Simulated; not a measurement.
# RaTe (CsCl type): a single-point run

The task is a single-point run on RaTe (CsCl type). The structure is shown as the input types it.

Method: DFT PBE, scalar-relativistic, plane waves, PAW.

## Step 1: The system as given

It takes space group Pm-3m (No. 221, cubic). Conventional cell: a = 4.345 Å, b = 4.345 Å, c = 4.345 Å, α = 90.00°, β = 90.00°, γ = 90.00°. Ra (site symmetry m-3m) has 8 Te at 3.76 Å as nearest neighbours. Around Te (site symmetry m-3m) lie 8 Ra at 3.76 Å.

As a file:

```xyz
2
Lattice="4.3455 0.0000 0.0000 0.0000 4.3455 0.0000 0.0000 0.0000 4.3455" Properties=species:S:1:pos:R:3 pbc="T T T"
Ra    0.0000    0.0000    0.0000
Te    2.1727    2.1727    2.1727
```

## Step 2: Input and run

Input file input.yaml:

```yaml
crystal:
  lattice:
    - [4.3454612325, 0.0, 0.0]
    - [0.0, 4.3454612325, 0.0]
    - [0.0, 0.0, 4.3454612325]
  atoms:
    - { symbol: Ra, position: [0.0, 0.0, 0.0] }
    - { symbol: Te, position: [0.5, 0.5, 0.5] }
basis:
  ecutwfc: 600
  ecutrho_ratio: 5
kpoints:
  mp_grid: { grid: [6, 6, 6] }
hamiltonian:
  xc: pbe
scf:
  occupations: { method: gaussian, width: 0.05 }
  max_iter: 50
output:
  forces: true
  stress: true
total_charge: 10
```

Run with:

```sh
dft run input.yaml --threads 2 --pin off --max-ram 3072MiB --backend cpu --events-out ev --progress --plain --runs-dir out
```

What happens when this is run?

This run ends as converged. Convergence says nothing about whether the input makes sense.

Look at the input: total_charge is 10. The typed charge changes the electron count, so this is no longer the system that was meant.

The test: delete total_charge (the default then holds).

The run behind this (2 atoms in its input) took 2.8 s of wall time on 2 threads of Arm Neoverse V2, with a peak memory of 0.51 GiB. The host was shared, so the time is rough. The program was a development build.
